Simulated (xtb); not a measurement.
# doublet CH5GeNS+ at 3 levels

Wanted: a comparison of 3 runs (GFN2-xTB, GFN0-xTB, GFN1-xTB) of doublet CH5GeNS+. 

The results are computed with xtb 6.7.1.

17 further runs of the same task are left out: 17 set aside as unsound or not needed.

### Step 1. The structure to begin with

CH5GeNS+: 9 atoms, total charge +1, spin state doublet. SMILES of the parent species: `C[S][Ge][NH2]`. The coordinates come from a PBE0-D4/def2-TZVP relaxation. This is one conformer, not always the lowest. That shape belongs to the parent species and isn't relaxed for this state.

Bond lengths: C1–S2 1.808 Å, S2–Ge3 2.246 Å, Ge3–N4 1.822 Å, C1–H5 1.091 Å, C1–H6 1.091 Å, C1–H7 1.090 Å, N4–H8 1.007 Å, N4–H9 1.007 Å. Some angles: C1–S2–Ge3 107.7°, S2–Ge3–N4 99.7°, S2–C1–H5 111.2°, S2–C1–H6 111.2°, S2–C1–H7 107.3°, Ge3–N4–H8 127.7°, Ge3–N4–H9 119.9°, H5–C1–H6 110.1°, H5–C1–H7 108.5°, H6–C1–H7 108.5°.

### Step 2. Energy and forces at GFN2-xTB (run 1)

File geom.xyz:

```xyz
9
start
C     -0.26150     0.97860    -0.95330
S      1.48900     0.52830    -0.89360
Ge     1.73430    -1.05280     0.68250
N      0.00520    -1.20440     1.23530
H     -0.87960     0.12270    -1.22800
H     -0.59510     1.39130    -0.00020
H     -0.37330     1.74530    -1.71980
H     -0.79690    -0.69880     0.89530
H     -0.23350    -1.85660     1.96500
```

Started as:

```
$ xtb geom.xyz --grad --gfn 2 --chrg 1 -u 1 --json --parallel 1 > xtb.out 2> xtb.err
```

Output:

```text
* xtb version 6.7.1
[...]
          :  # basis functions                  33          :
[...]
          :  # electrons                        23          :
[...]
          :  Hamiltonian                  GFN2-xTB          :
[...]
          :  net charge                          1          :
          :  unpaired electrons                  1          :
[...]
   *** convergence criteria satisfied after 23 iterations ***
[...]
         ::                     SUMMARY                     ::
         :::::::::::::::::::::::::::::::::::::::::::::::::::::
         :: total energy             -12.358749153636 Eh    ::
         :: gradient norm              0.043470491370 Eh/a0 ::
         :: HOMO-LUMO gap              4.029915881302 eV    ::
         ::.................................................::
         :: SCC energy               -12.465981777381 Eh    ::
         :: -> isotropic ES            0.078512295414 Eh    ::
         :: -> anisotropic ES         -0.006915279483 Eh    ::
         :: -> anisotropic XC          0.005388284949 Eh    ::
         :: -> dispersion             -0.005141805062 Eh    ::
         :: repulsion energy           0.107232623745 Eh    ::
         :: add. restraining           0.000000000000 Eh    ::
         :: total charge               1.000000000000 e     ::
         :::::::::::::::::::::::::::::::::::::::::::::::::::::
[...]
        12        1.3365           -0.5918783             -16.1058 (HOMO)
        13                         -0.4437816             -12.0759 (LUMO)
[...]
     #   Z          covCN         q      C6AA      α(0)
     1   6 C        3.744    -0.122    22.910     6.828
     2  16 S        1.855     0.194   133.384    19.439
     3  32 Ge       1.718     0.388   246.322    32.811
     4   7 N        2.553    -0.335    28.644     7.948
     5   1 H        0.924     0.130     1.536     1.938
     6   1 H        0.924     0.130     1.536     1.938
     7   1 H        0.925     0.142     1.446     1.880
     8   1 H        0.860     0.233     0.950     1.527
     9   1 H        0.861     0.240     0.924     1.506
[...]
molecular dipole:
                 x           y           z       tot (Debye)
 q only:        0.954      -0.350       0.132
   full:        1.104      -0.525       0.278       3.185
molecular quadrupole (traceless):
[...]
          | TOTAL ENERGY              -12.358749153636 Eh   |
          | GRADIENT NORM               0.043470491370 Eh/α |
          | HOMO-LUMO GAP               4.029915881302 eV   |
           -------------------------------------------------
[...]
```

Standard error:

```text
normal termination of xtb
```

Run time: 0.03 s. Hardware: 1 thread of Intel Xeon Platinum 8488C (Sapphire Rapids), shared host.

### Step 3. Energy and gradient at GFN0-xTB (run 2)

File coord:

```
$coord
     -0.494163381590      1.849285985559     -1.801475914606  c
      2.813802199568      0.998342311640     -1.688659264966  s
      3.277352017938     -1.989503664006      1.289738080057  ge
      0.009826575848     -2.275986144499      2.334378681750  n
     -1.662203099221      0.231869395492     -2.320583681040  h
     -1.124576016765      2.629175957192     -0.000377945225  h
     -0.705434762323      3.298139005309     -3.249950989131  h
     -1.505922748714     -1.320540615888      1.691871799377  h
     -0.441251050100     -3.508465522980      3.713311834890  h
$end
```

Started as:

```
$ xtb coord --gfn 0 --chrg 1 --uhf 1 --json --grad | tee out.txt
```

Output:

```text
* xtb version 6.7.1
[...]
          :  # basis functions                  38          :
[...]
          :  # electrons                        23          :
[...]
 Zeroth order Hamiltonian       ...        0 min,  0.000 sec ( 10.869%)
[...]
         ::                     SUMMARY                     ::
         :::::::::::::::::::::::::::::::::::::::::::::::::::::
         :: total energy             -11.346405906730 Eh    ::
         :: gradient norm              0.017806102182 Eh/a0 ::
         :: HOMO-LUMO gap              3.513446019643 eV    ::
         ::.................................................::
         :: H0 energy                -12.655231549562 Eh    ::
         :: repulsion energy           0.120048753200 Eh    ::
         :: electrostat energy         1.190882789724 Eh    ::
         :: -> Gsolv                   0.000000000000 Eh    ::
         ::    -> Gsasa                0.000000000000 Eh    ::
         ::    -> Gshift               0.000000000000 Eh    ::
         :: dispersion energy         -0.002105900092 Eh    ::
         :: short-range corr.         -0.000000000000 Eh    ::
         :: add. restraining           0.000000000000 Eh    ::
         :: total charge               1.000000000000 e     ::
         :::::::::::::::::::::::::::::::::::::::::::::::::::::
[...]
        12        1.3229           -0.4122494             -11.2179 (HOMO)
        13                         -0.2831326              -7.7044 (LUMO)
[...]
     #   Z          covCN         q      C6AA      α(0)
     1   6 c        3.744    -0.396    32.639     8.247
     2  16 s        1.855     0.113   134.064    19.522
     3  32 ge       1.718     0.750   264.532    33.468
     4   7 n        2.553    -1.212    62.998    11.881
     5   1 h        0.924     0.229     0.965     1.536
     6   1 h        0.924     0.229     0.964     1.535
     7   1 h        0.925     0.263     0.828     1.423
     8   1 h        0.860     0.486     0.350     0.927
     9   1 h        0.861     0.538     0.293     0.849
[...]
          | TOTAL ENERGY              -11.346405906730 Eh   |
          | GRADIENT NORM               0.017806102182 Eh/α |
          | HOMO-LUMO GAP               3.513446019643 eV   |
           -------------------------------------------------
[...]
```

Standard error:

```text
normal termination of xtb
```

It took 0.029 s on 1 thread of Intel Xeon Platinum 8488C (Sapphire Rapids), shared host.

### Step 4. Energy and forces at GFN1-xTB (run 3)

File xcontrol:

```
$chrg 1
$spin 1
$end
```

coord is that of step 3.

Started as:

```
$ xtb coord -I xcontrol --gfn 1 --grad > coord.out 2> xtb.err
```

Output:

```text
* xtb version 6.7.1
[...]
          :  # basis functions                  38          :
[...]
          :  # electrons                        23          :
[...]
          :  Hamiltonian                  GFN1-xTB          :
[...]
          :  net charge                          1          :
          :  unpaired electrons                  1          :
[...]
   *** convergence criteria satisfied after 18 iterations ***
[...]
         ::                     SUMMARY                     ::
         :::::::::::::::::::::::::::::::::::::::::::::::::::::
         :: total energy             -12.906840900794 Eh    ::
         :: gradient norm              0.036600553202 Eh/a0 ::
         :: HOMO-LUMO gap              3.381332255059 eV    ::
         ::.................................................::
         :: SCC energy               -13.011109259005 Eh    ::
         :: -> electrostatic           0.109611108918 Eh    ::
         :: repulsion energy           0.107650523141 Eh    ::
         :: dispersion energy         -0.003382164930 Eh    ::
         :: halogen bond corr.         0.000000000000 Eh    ::
         :: add. restraining           0.000000000000 Eh    ::
         :: total charge               0.999999999999 e     ::
         :::::::::::::::::::::::::::::::::::::::::::::::::::::
[...]
        12        1.0059           -0.6085516             -16.5595 (HOMO)
        13                         -0.4842899             -13.1782 (LUMO)
[...]
     #   Z sym  total        # sym  WBO       # sym  WBO       # sym  WBO
 ---------------------------------------------------------------------------
     1   6 c    3.951 --     5 h    0.978     6 h    0.978     2 s    0.977
                             7 h    0.941
     2  16 s    2.370 --     3 ge   1.257     1 c    0.977
     3  32 ge   2.799 --     4 n    1.372     2 s    1.257
     4   7 n    3.270 --     3 ge   1.372     9 h    0.905     8 h    0.885
     5   1 h    1.002 --     1 c    0.978
     6   1 h    1.002 --     1 c    0.978
     7   1 h    0.992 --     1 c    0.941
     8   1 h    0.939 --     4 n    0.885
     9   1 h    0.938 --     4 n    0.905
 ---------------------------------------------------------------------------
[...]
          | TOTAL ENERGY              -12.906840900794 Eh   |
          | GRADIENT NORM               0.036600553202 Eh/α |
          | HOMO-LUMO GAP               3.381332255059 eV   |
           -------------------------------------------------
[...]
```

Standard error:

```text
normal termination of xtb
```

Run time: 0.03 s. Hardware: 1 thread of Intel Xeon Platinum 8488C (Sapphire Rapids), shared host.

### Step 5. Overview of the runs

```csv
run,level,energy (Eh),HOMO energy (eV),LUMO energy (eV),dispersion energy (kJ/mol),wall time
1,GFN2-xTB,-12.358749,-16.11,-12.08,-13.50,0.03 s
2,GFN0-xTB,-11.346406,-11.22,-7.70,-5.53,0.029 s
3,GFN1-xTB,-12.906841,-16.56,-13.18,-8.88,0.03 s
```

### Step 6. Summary of results

| quantity | value |
| --- | --- |
| run 3: total energy | -12.90684 Eh |
| run 3: HOMO energy (partly filled) | -16.56 eV |
| run 3: LUMO energy | -13.18 eV |
| run 3: dispersion energy | -8.88 kJ/mol |
| run 3: largest force on an atom | 1.549 eV/Å |

**Reading.** Force-field and semi-empirical energies have zeros of their own, so their totals don't compare. All runs together took 0.089 s, the longest 0.03 s.
